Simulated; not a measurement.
# La2AlN2: one candidate of a structure search, part 4 of 4

Where does this trial cell of La2AlN2 go when cell and atoms are let free?

DFT PBE, scalar-relativistic, plane waves, PAW. Earlier steps stand in the parts before.

## Step 5: Variant: symmetry.detect false, ecutwfc 250 eV, occupations.method fermi_dirac, occupations.width 0.3

input.yaml

```yaml
crystal:
  lattice:
    - [-2.1971175342, 2.1971175342, 5.9833997994]
    - [2.1971175342, -2.1971175342, 5.9833997994]
    - [2.1971175342, 2.1971175342, -5.9833997994]
  atoms:
    - { symbol: La, position: [0.3309619803, 0.3309619803, 0.0] }
    - { symbol: La, position: [0.6690380197, 0.6690380197, 0.0] }
    - { symbol: Al, position: [0.0, 0.0, 0.0] }
    - { symbol: "N", position: [0.75, 0.25, 0.5] }
    - { symbol: "N", position: [0.25, 0.75, 0.5] }
  symmetry: { detect: false }
basis:
  ecutwfc: "250 eV"
kpoints:
  mp_grid: { grid: [12, 12, 12] }
hamiltonian:
  xc: pbe
scf:
  occupations: { method: fermi_dirac, width: 0.3 }
output:
  forces: true
  eigenvalues: true
  stress: true
```

The run is started by

```bash
dft run input.yaml --threads 1 --pin off --max-ram 2560MiB --backend cpu --events-out ev --progress --plain --runs-dir out
```

What it wrote, cut to the lines that bear on the results:

```text
Warning: basis.ecutwfc = 250 eV is below the records' recommended 420 eV, and the density's cutoff is lower with it unless basis.ecutrho_ratio is high enough to keep the records' density cutoff: compare with a run at a higher cutoff
Warning: RAYON_NUM_THREADS=1 ignored (pool sized by the plan → 1); use --threads N
[...]
band count auto-derived: 25 (N_el = 35.0; filled up to band 18; 23 by the electrons, moments and atoms)
[...]
Pseudopotentials: kind: paw
Pseudopotential: La, paw, valence charge 11, recommended cutoff 420 eV (normal), La.paw
[...]
Fermi energy:    8.114305 eV
[...]
--- Forces (eV/Å), atoms counted from 1 ---
  atom   1  La     0.00000806     0.00000811     0.46565018
  atom   2  La    -0.00000802    -0.00000809    -0.46565008
  atom   3  Al     0.00000000     0.00000000     0.00000001
  atom   4  N     -0.00000228     0.00000232    -0.00000002
  atom   5  N      0.00000230    -0.00000231    -0.00000003
[...]
--- Stress (GPa, compression-positive) ---
        1.541533      -0.000000       0.000015
       -0.000000       1.541533       0.000015
        0.000016       0.000016       1.661590
  P = ⅓ Tr σ = 1.5816 GPa (15.816 kbar)
--- Band table (eV; the first three rows and the last of 868) ---
[... band rows left out ...]
[...]
```

It took 4.1 min on 1 thread of Intel Xeon at 2.50GHz (Skylake/Cascade Lake), shared host; peak memory 1.3 GiB.

```tsv
run	ending	energy change	pressure (GPa)	gap (eV)	force (eV/Å)	cycles	time
step 4	converged	0	0.0	0.00	0.00	-	6.2 min
variant	converged	+522.5 meV/atom (σ→0)	1.6	0.00	0.47	7	4.1 min
```

Changing the use of symmetry, cutoff and smearing moves the energy by +522.5 meV/atom (σ→0 values), and the pressure goes from 0.0 to 1.6 GPa and the largest force goes from 0.00 to 0.47 eV/Å. More than one kind of setting changed, and this run alone doesn't tell their shares apart. The log warns that the cutoff is under what these potentials recommend, so the shift holds truncation error. The variant is not converged in its settings.

## Step 6: Summary of results

This closing draws on all 4 parts. Changes of volume or cell count from the first structure of part 1.

| quantity | value |
| --- | --- |
| symmetry at the end (tolerance 0.05 Å) | space group I4/mmm (No. 139) |
| conventional cell | a = 4.394 Å, b = 4.394 Å, c = 11.967 Å, α = 90.00°, β = 90.00°, γ = 90.00° |
| volume | 23.11 Å³/atom |
| energy over the elements (uncorrected; H, N, O, F and Cl as molecules) | -0.57 eV/atom |
| gap on the mesh | none (metal) |

In words: The space group I4/mmm (No. 139) is kept, and the volume per atom grows by 26.1 % from the first guess. A negative formation energy is needed for stability but isn't enough; other structures and compounds were not set against it here. No finished test with a distortion of lower symmetry is shown, so the end may be a saddle point. Spin-orbit coupling is left out for La. Spin polarisation is off in the runs that give these values; a magnetic solution could lie lower.
